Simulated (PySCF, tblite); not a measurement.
# C3H8OSeSi2: geometry, infrared bands and NMR shifts

What infrared bands and NMR shifts should C3H8OSeSi2 (`O=C[Si@@H]1C[SiH2][Se]C1`) show?

Computed with tblite 0.8.0 and PySCF 2.14.0, with density-fitted response routines of our own, on a single molecule in the gas phase. Atoms are numbered from 0 throughout.

### 1 The molecule as given

15 atoms, charge 0, multiplicity 1; geometry from: force field or distance geometry start.

Bonds of the start (Å): O0–C1 1.22, C1–Si2 1.82, Si2–C3 1.89, C3–Si4 1.86, Si4–Se5 2.29, Se5–C6 1.96, C6–Si2 1.85, C1–H7 1.10, Si2–H8 1.47, C3–H9 1.13, C3–H10 1.07, Si4–H11 1.43, Si4–H12 1.46, C6–H13 1.10, C6–H14 1.13.

### 2 Geometry optimisation with GFN2-xTB

The job: settings as JSON, then the geometry in Å.

```
{"job": {"kind": "relax", "xc": "GFN2-xTB", "basis": "xTB"}, "charge": 0, "multiplicity": 1}
O      1.838400     2.577800     0.327700
C      2.009300     1.366300     0.281100
Si     0.641500     0.311300    -0.293700
C     -0.951500     0.626100     0.671600
Si    -2.109200    -0.364300    -0.402300
Se    -0.833600    -2.263700    -0.565500
C      0.906600    -1.509000    -0.085900
H      2.967000     0.917500     0.598100
H      0.297500     0.565100    -1.704500
H     -0.881700     0.058600     1.640500
H     -1.204100     1.666100     0.758200
H     -3.413400    -0.571600     0.158300
H     -2.105400     0.271000    -1.717400
H      1.728600    -1.920800    -0.689600
H      1.105500    -1.722400     1.001600
```

On the command line:

```console
$ OMP_NUM_THREADS=1 python probes_run.py task.json out
```

The driver reads the jobs from task.json and runs them one after another.

Output:

```text
step      E/eV     max force
  0    -575.30172    2.587
  1    -575.40413    2.677
  2    -575.46970    0.586
  3    -575.51008    0.604
  4    -575.60524    0.652
  5    -575.62451    0.388
  6    -575.64562    0.342
  7    -575.66324    0.387
  8    -575.68809    0.428
  9    -575.71252    0.486
 10    -575.73326    0.391
 11    -575.74459    0.239
 12    -575.75076    0.190
 13    -575.75586    0.168
 14    -575.76101    0.214
 15    -575.76704    0.248
 16    -575.77375    0.248
 17    -575.77947    0.212
 18    -575.78359    0.148
 19    -575.78737    0.154
 20    -575.79194    0.217
 21    -575.79751    0.248
 22    -575.80333    0.246
 23    -575.80863    0.235
 24    -575.81396    0.228
 25    -575.82054    0.221
 26    -575.82792    0.239
 27    -575.83470    0.236
 28    -575.84137    0.242
 29    -575.84916    0.239
 30    -575.85776    0.244
 31    -575.86552    0.215
 32    -575.87059    0.171
 33    -575.87383    0.168
 34    -575.87689    0.154
 35    -575.87995    0.157
 36    -575.88306    0.242
 37    -575.88697    0.181
 38    -575.89207    0.139
 39    -575.89360    0.103
 40    -575.89528    0.088
 41    -575.89610    0.081
 42    -575.89725    0.084
 43    -575.89875    0.093
 44    -575.90064    0.105
 45    -575.90236    0.108
 46    -575.90373    0.100
 47    -575.90488    0.082
 48    -575.90571    0.067
 49    -575.90656    0.046
 50    -575.90699    0.050
 51    -575.90742    0.044
 52    -575.90769    0.033
 53    -575.90794    0.040
 54    -575.90818    0.044
 55    -575.90841    0.034
 56    -575.90857    0.025
 57    -575.90866    0.024
 58    -575.90876    0.024
 59    -575.90889    0.031
 60    -575.90903    0.032
 61    -575.90915    0.022
 62    -575.90922    0.019
 63    -575.90928    0.020
 64    -575.90935    0.024
 65    -575.90943    0.023
 66    -575.90951    0.022
 67    -575.90959    0.024
 68    -575.90969    0.026
 69    -575.90985    0.032
 70    -575.91005    0.037
 71    -575.91025    0.037
 72    -575.91040    0.027
 73    -575.91053    0.029
 74    -575.91069    0.039
 75    -575.91094    0.048
 76    -575.91126    0.052
 77    -575.91159    0.055
 78    -575.91186    0.050
 79    -575.91210    0.054
 80    -575.91234    0.056
 81    -575.91276    0.051
 82    -575.91346    0.059
 83    -575.91410    0.065
 84    -575.91461    0.064
 85    -575.91246    0.483
 86    -575.91507    0.051
 87    -575.91528    0.043
 88    -575.91593    0.104
 89    -575.91625    0.085
 90    -575.91713    0.045
 91    -575.91747    0.045
 92    -575.91793    0.052
 93    -575.91821    0.094
 94    -575.91863    0.082
 95    -575.91908    0.142
 96    -575.91990    0.135
 97    -575.92070    0.099
 98    -575.92142    0.108
 99    -575.92203    0.121
100    -575.92160    0.359
101    -575.92290    0.046
102    -575.92328    0.045
103    -575.92350    0.377
104    -575.92477    0.053
105    -575.92533    0.054
106    -575.92610    0.427
107    -575.92722    0.056
108    -575.92754    0.050
109    -575.92802    0.272
110    -575.92847    0.172
111    -575.92895    0.070
112    -575.92948    0.074
113    -575.92988    0.048
114    -575.93023    0.085
115    -575.93061    0.095
116    -575.93086    0.093
117    -575.93123    0.038
118    -575.93154    0.024
119    -575.93173    0.032
120    -575.93187    0.031
121    -575.93204    0.029
122    -575.93218    0.024
123    -575.93234    0.024
124    -575.93248    0.040
125    -575.93268    0.052
126    -575.93287    0.061
127    -575.93306    0.059
128    -575.93325    0.045
129    -575.93340    0.020
130    -575.93349    0.014
131    -575.93352    0.028
132    -575.93353    0.020
133    -575.93355    0.013
134    -575.93357    0.018
135    -575.93358    0.014
136    -575.93359    0.008
```

Relaxation path: (not every step is listed)

| step | energy from step 0 (eV) | largest force (eV/Å) |
| --- | --- | --- |
| 0 | 0.0000 | 2.5874 |
| 1 | -0.1024 | 2.6767 |
| 2 | -0.1680 | 0.5859 |
| 3 | -0.2084 | 0.6040 |
| 4 | -0.3035 | 0.6519 |
| 5 | -0.3228 | 0.3884 |
| 6 | -0.3439 | 0.3418 |
| 7 | -0.3615 | 0.3872 |
| 8 | -0.3864 | 0.4280 |
| 20 | -0.4902 | 0.2165 |
| 32 | -0.5689 | 0.1707 |
| 44 | -0.5989 | 0.1047 |
| 56 | -0.6069 | 0.0251 |
| 68 | -0.6080 | 0.0265 |
| 80 | -0.6106 | 0.0561 |
| 92 | -0.6162 | 0.0520 |
| 104 | -0.6230 | 0.0531 |
| 116 | -0.6291 | 0.0927 |
| 128 | -0.6315 | 0.0449 |
| 131 | -0.6318 | 0.0282 |
| 132 | -0.6318 | 0.0197 |
| 133 | -0.6318 | 0.0130 |
| 134 | -0.6318 | 0.0177 |
| 135 | -0.6319 | 0.0140 |
| 136 | -0.6319 | 0.0082 |

Distances of close pairs at the start and the end, largest changes first:

| bond | before (Å) | after (Å) | change (Å) |
| --- | --- | --- | --- |
| C1–Si2 | 1.821 | 1.917 | +0.097 |
| Si2–C6 | 1.851 | 1.908 | +0.057 |
| C3–Si4 | 1.864 | 1.910 | +0.046 |
| C6–H14 | 1.126 | 1.091 | -0.035 |
| C3–H9 | 1.125 | 1.090 | -0.035 |
| Si4–H11 | 1.435 | 1.464 | +0.029 |
| Se5–C6 | 1.956 | 1.981 | +0.025 |
| O0–C1 | 1.224 | 1.203 | -0.022 |

The next job starts from the end point, and lists it.

### 3 Infrared spectrum with GFN2-xTB

The job: settings as JSON, then the geometry in Å.

```
{"job": {"kind": "ir", "xc": "GFN2-xTB", "basis": "xTB"}, "charge": 0, "multiplicity": 1}
O      2.779870     2.173702     0.291459
C      2.066635     1.279147     0.662306
Si     0.725847     0.479302    -0.450582
C     -0.988164     0.801054     0.309733
Si    -2.175321    -0.613768    -0.178372
Se    -0.797343    -2.276320    -0.901546
C      0.900947    -1.417782    -0.349384
H      2.165058     0.909065     1.706830
H      0.848277     0.959240    -1.827199
H     -0.920083     0.848452     1.396555
H     -1.396088     1.755884    -0.011778
H     -2.954014    -1.071698     0.973156
H     -3.042867    -0.231986    -1.289584
H      1.665897    -1.816267    -1.013506
H      1.116934    -1.770038     0.660001
```

Output:

```text
mode    cm-1     km/mol
  1      41.1      8.49
  2      46.0      1.19
  3      59.4      7.06
  4     130.5      0.14
  5     168.4      6.56
  6     199.8      0.80
  7     243.3      1.39
  8     338.8      5.60
  9     371.6     23.40
 10     450.7     34.53
 11     530.6      3.50
 12     542.9      6.95
 13     568.9     22.75
 14     612.3     55.39
 15     639.2    182.57
 16     664.6     57.91
 17     673.9     34.06
 18     699.4    192.94
 19     710.2    121.80
 20     727.6     56.39
 21     764.3    241.25
 22     771.0    158.61
 23     798.9    166.45
 24     977.7      1.45
 25    1008.0      9.20
 26    1105.0     90.14
 27    1114.3      2.08
 28    1361.3     35.85
 29    1417.2      7.02
 30    1440.5      1.69
 31    1751.7    243.56
 32    2250.5    218.52
 33    2273.2    174.79
 34    2279.6    353.27
 35    2676.2    139.73
 36    2957.1     10.73
 37    2979.1     15.77
 38    2990.3      7.20
 39    3013.5      7.02
```

Which atoms move in the most intense modes:

| cm⁻¹ | km/mol | atoms |
| --- | --- | --- |
| 639 | 182.6 | H8 55 %, Si2 13 % |
| 699 | 192.9 | C3 18 %, Si4 13 %, H7 11 %, C6 10 % |
| 764 | 241.2 | H11 42 %, H12 40 % |
| 799 | 166.4 | C3 31 %, Si2 28 % |
| 1752 | 243.6 | C1 58 %, O0 42 % |
| 2250 | 218.5 | H11 94 % |
| 2273 | 174.8 | H8 79 %, H12 15 % |
| 2280 | 353.3 | H12 81 %, H8 16 % |

### 4 Nuclear shieldings: PBE0/pcSseg-1

The job, as its differences from that of step 3:

```diff
@@ -1,2 +1,2 @@
-{"job": {"kind": "ir", "xc": "GFN2-xTB", "basis": "xTB"}, "charge": 0, "multiplicity": 1}
+{"job": {"kind": "nmr", "xc": "PBE0", "basis": "pcSseg-1"}, "charge": 0, "multiplicity": 1}
 O      2.779870     2.173702     0.291459
```

Method: GIAO PBE0/pcSseg-1 NMR shielding, non-relativistic, gas phase.

Output:

```text
coarse grid: 60656 points
cycle   1  E = -3173.7333599745  dE = -2.987e-01  |g| = 1.008e+00  |ddm| = 3.794e+00
cycle   2  E = -3173.3552774287  dE =  3.781e-01  |g| = 1.620e+00  |ddm| = 1.839e+00
cycle   3  E = -3173.8462523884  dE = -4.910e-01  |g| = 3.548e-01  |ddm| = 1.520e+00
cycle   4  E = -3173.8675007064  dE = -2.125e-02  |g| = 9.140e-02  |ddm| = 2.500e-01
cycle   5  E = -3173.8690625174  dE = -1.562e-03  |g| = 3.255e-02  |ddm| = 1.030e-01
cycle   6  E = -3173.8693618610  dE = -2.993e-04  |g| = 6.878e-03  |ddm| = 3.884e-02
cycle   7  E = -3173.8693730701  dE = -1.121e-05  |g| = 2.736e-03  |ddm| = 8.760e-03
cycle   8  E = -3173.8693746794  dE = -1.609e-06  |g| = 6.482e-04  |ddm| = 2.382e-03
final grid: 124736 points
cycle   9  E = -3173.8694092523  dE =  1.469e-07  |g| = 1.180e-03  |ddm| = 2.220e-03
cycle  10  E = -3173.8694084269  dE =  8.254e-07  |g| = 2.368e-03  |ddm| = 2.332e-03
cycle  11  E = -3173.8694095402  dE = -1.113e-06  |g| = 1.749e-04  |ddm| = 1.517e-03
cycle  12  E = -3173.8694095481  dE = -7.890e-09  |g| = 1.854e-05  |ddm| = 1.810e-04
cycle  13  E = -3173.8694095481  dE = -6.003e-11  |g| = 5.635e-06  |ddm| = 2.151e-05
converged SCF energy = -3173.8694095481

GIAO shielding tensors (ppm)
atom      isotropic    diamagn.    paramagn.     s11        s22        s33       span
  0 O     -615.342     396.498   -1011.840  -1693.842   -556.324    404.139   2097.981
  1 C      -57.965     255.202    -313.166   -179.969    -79.913     85.988    265.957
  2 Si     369.116     880.655    -511.539    314.081    379.348    413.919     99.838
  3 C      192.524     259.490     -66.966    169.960    196.349    211.263     41.303
  4 Si     361.089     878.580    -517.491    291.502    368.146    423.618    132.117
  5 Se    2012.687    3000.455    -987.768   1563.446   1894.067   2580.548   1017.102
  6 C      173.837     254.271     -80.433    142.532    180.089    198.891     56.359
  7 H       19.499      28.914      -9.414     12.817     20.234     25.447     12.630
  8 H       27.662      29.242      -1.581     23.795     24.791     34.399     10.603
  9 H       31.044      32.522      -1.478     26.413     26.970     39.750     13.337
 10 H       31.255      30.735       0.520     25.389     27.225     41.152     15.763
 11 H       26.418      27.642      -1.224     21.701     24.107     33.448     11.747
 12 H       26.462      27.666      -1.204     22.012     23.953     33.421     11.408
 13 H       29.876      30.192      -0.316     22.693     27.182     39.753     17.061
 14 H       29.192      31.737      -2.545     22.409     26.245     38.921     16.511
```

It took 86 s on 1 thread of Intel Xeon at 2.50GHz, shared host; peak memory 0.89 GiB.

Shifts follow as δ = σ(reference) − σ, with reference shieldings (ppm) from runs at the same level and on the same kind of geometry: ¹H TMS 31.72, ¹³C TMS 186.9, ²⁹Si TMS 349.2, ¹⁷O H2O 336.1, ⁷⁷Se Me2Se 1758. The references are single molecules in the gas phase, so shifts against H2O, NH3, PH3, H3PO4 or CFCl3 are not on the usual liquid scales and can be off by tens of ppm.

| atoms | environment | σ (ppm) | δ (ppm) |
| --- | --- | --- | --- |
| C1 | carbonyl carbon | -58.0 | 244.9 |
| C6 | sp3 CH2 bonded to Se and Si | 173.8 | 13.1 |
| C3 | sp3 CH2 bonded to 2 Si | 192.5 | -5.6 |
| H7 | hydrogen on a carbonyl carbon | 19.50 | 12.22 |
| H11 | hydrogen on a silicon bonded to C, Se, in a 5-membered ring | 26.42 | 5.30 |
| H12 | hydrogen on a silicon bonded to C, Se, in a 5-membered ring | 26.46 | 5.25 |
| H8 | hydrogen on a silicon bonded to 3 C, in a 5-membered ring | 27.66 | 4.06 |
| H14 | hydrogen on an sp3 CH2 bonded to Se and Si | 29.19 | 2.53 |
| H13 | hydrogen on an sp3 CH2 bonded to Se and Si | 29.88 | 1.84 |
| H9 | hydrogen on an sp3 CH2 bonded to 2 Si | 31.04 | 0.67 |
| H10 | hydrogen on an sp3 CH2 bonded to 2 Si | 31.26 | 0.46 |
| O0 | carbonyl oxygen | -615.3 | 951.4 |
| Si4 | silicon bonded to C, Se, 2 H, in a 5-membered ring | 361.1 | -11.9 |
| Si2 | silicon bonded to 3 C, H, in a 5-membered ring | 369.1 | -20.0 |
| Se5 | selenium bonded to C, Si, in a 5-membered ring | 2013 | -254 |

The run also stored atomic charges by several schemes (e):

| atoms | Mulliken | IAO | Hirshfeld | ESP fit |
| --- | --- | --- | --- | --- |
| O0 | -0.33 | -0.35 | -0.21 | -0.41 |
| C1 | -0.03 | 0.00 | 0.04 | 0.31 |
| Si2 | 0.85 | 0.87 | 0.36 | 0.44 |
| C3 | -0.89 | -0.83 | -0.25 | -0.57 |
| Si4 | 0.68 | 0.64 | 0.30 | 0.50 |
| Se5 | -0.37 | -0.11 | -0.06 | -0.19 |
| C6 | -0.59 | -0.65 | -0.18 | -0.65 |

Mayer bond orders: O0–C1 1.94, C1–Si2 0.85, Si2–C3 0.90, C3–Si4 0.90, Si4–Se5 0.95, Se5–C6 1.00, C6–Si2 0.85.

Ring of atoms Si2, C3, Si4, Se5, C6: NICS(0) -6.2, NICS(1) -3.9, NICS(1)zz -1.2 ppm (means of both faces).

### 5 Results

| quantity | value |
| --- | --- |
| strongest single infrared mode (GFN2-xTB) | 2280 cm⁻¹, 353 km/mol |
| zero-point energy (GFN2-xTB) | 60.5 kcal/mol |
| ¹³C shifts against TMS (PBE0/pcSseg-1) | 244.9, 13.1, -5.6 ppm |
| ¹H shifts against TMS (PBE0/pcSseg-1) | 12.22, 5.30, 5.25, 4.06, 2.53, 1.84, 0.67, 0.46 ppm |
| ¹⁷O shifts against H2O (PBE0/pcSseg-1) | 951.4 ppm |
| ²⁹Si shifts against TMS (PBE0/pcSseg-1) | -11.9, -20.0 ppm |
| ⁷⁷Se shifts against Me2Se (PBE0/pcSseg-1) | -254 ppm |

In words: Over 136 steps the energy fell by 0.632 eV; of the close pairs, C1–Si2 changed most, 1.821 to 1.917 Å. No mode is imaginary among the 39: a minimum at this level. The strongest single mode, at 2280 cm⁻¹, moves mainly H12. GFN2-xTB is a fitted tight-binding method: band positions and strengths are rough. Its intensities can rank the bands wrongly. At PBE0/pcSseg-1: The largest span, 2098 ppm, is at O0, where the paramagnetic term is -1012 ppm. Spin-orbit coupling is left out, which matters for shieldings and couplings at and beside the heavy atoms.
